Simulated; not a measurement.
A first try at a rigid scan of one bond length of CH6GeSSi, SMILES [GeH3][SiH]1CS1, using the Python package of the program (0.2.0).

The script, `ch6gessi_scan.py`:
```python
import dft
import numpy as np

SETTINGS = {
    "basis_set": "def2-SVP",
    "xc": "PBE0",
}


def main() -> None:
    geometry_ang = [
        ("Ge", [-1.0993, 1.2414, 0.3064]),
        ("Si", [0.4126, -0.0382, -0.7816]),
        ("C", [1.1352, -1.3176, 0.2565]),
        ("S", [-0.0705, -2.1498, -0.6297]),
        ("H", [-2.4498, 1.317, -0.5599]),
        ("H", [-1.4466, 0.7027, 1.6911]),
        ("H", [-0.5616, 2.7253, 0.4575]),
        ("H", [1.0188, 0.2906, -2.1097]),
        ("H", [0.9585, -1.191, 1.3955]),
    ]
    geometry = dft.Crystal.molecule()
    for symbol, xyz in geometry_ang:
        geometry = geometry.atom(symbol, xyz)

    symbols = [site.symbol for site in geometry.cartesian_sites]
    start = np.array([site.position_ang for site in geometry.cartesian_sites])
    axis = (start[7] - start[1]) / np.linalg.norm(start[7] - start[1])
    moving = [7]
    lengths, energies = [1.317, 1.377, 1.437, 1.496, 1.556, 1.616, 1.676, 1.766], []
    for length in lengths:
        xyz = start.copy()
        xyz[moving] += (length - np.linalg.norm(start[7] - start[1])) * axis
        point = dft.Crystal.molecule()
        for symbol, place in zip(symbols, xyz):
            point = point.atom(symbol, place.tolist())
        setup = point.calculation().basis(gaussian=SETTINGS["basis_set"]).functional(SETTINGS["xc"])
        data = setup.run(threads=1).report
        energies.append(data["free_energy_ev"])
        print(f"r = {length:6.3f} A  E = {energies[-1]:.5f} eV  <S^2> = {abs(data['mean_field']['state']['spin_squared']):.3f}")

    fit = np.polynomial.Polynomial.fit(lengths, np.array(energies) - min(energies), 4).convert()
    roots = [r.real for r in fit.deriv().roots() if abs(r.imag) < 1e-9 and fit.deriv(2)(r.real) > 0]
    r_e = min(roots, key=lambda r: abs(r - lengths[int(np.argmin(energies))]))
    print(f"minimum of the fit at {r_e:.4f} A, force constant {fit.deriv(2)(r_e):.2f} eV/A^2")


if __name__ == "__main__":
    main()
```

```console
$ python ch6gessi_scan.py
r =  1.317 A  E = -76317.76912 eV  <S^2> = 0.750
r =  1.377 A  E = -76317.97966 eV  <S^2> = 0.750
r =  1.437 A  E = -76318.08423 eV  <S^2> = 0.750
r =  1.496 A  E = -76318.10658 eV  <S^2> = 0.750
r =  1.556 A  E = -76318.06619 eV  <S^2> = 0.750
r =  1.616 A  E = -76317.97723 eV  <S^2> = 0.750
r =  1.676 A  E = -76317.85179 eV  <S^2> = 0.750
r =  1.766 A  E = -76317.61548 eV  <S^2> = 0.750
minimum of the fit at 1.4854 A, force constant 18.58 eV/A^2
```

No error stopped it. What is wrong with the input all the same?

The fault: an atom is missing. The change:

```diff
--- before
+++ after
@@ -20,2 +20,3 @@
         ("H", [0.9585, -1.191, 1.3955]),
+        ("H", [2.1858, -1.6316, -0.0232]),
     ]
```

After the fix:

Running `python ch6gessi_scan.py` prints:
```text
r =  1.317 A  E = -76335.75589 eV  <S^2> = 0.000
r =  1.377 A  E = -76335.96598 eV  <S^2> = 0.000
r =  1.437 A  E = -76336.07016 eV  <S^2> = 0.000
r =  1.496 A  E = -76336.09219 eV  <S^2> = 0.000
r =  1.556 A  E = -76336.05152 eV  <S^2> = 0.000
r =  1.616 A  E = -76335.96235 eV  <S^2> = 0.000
r =  1.676 A  E = -76335.83672 eV  <S^2> = 0.000
r =  1.766 A  E = -76335.60021 eV  <S^2> = 0.000
minimum of the fit at 1.4851 A, force constant 18.59 eV/A^2
```

Reading the output:
- Total energies depend on the basis set; only differences at equal settings carry meaning.
- The rest of the molecule is held rigid at a force-field or estimated start geometry, and the basis set is modest; single-reference methods fail as a bond breaks.
- The orbitals are restricted, so S² is zero by construction.
- Hardware and time: 93 s on 1 thread of Intel(R) Xeon(R) Processor @ 2.50GHz (Skylake/Cascade Lake) (shared host), peak memory 0.32 GiB.

(Lines on the test bed's own set-up are left out of the output.)
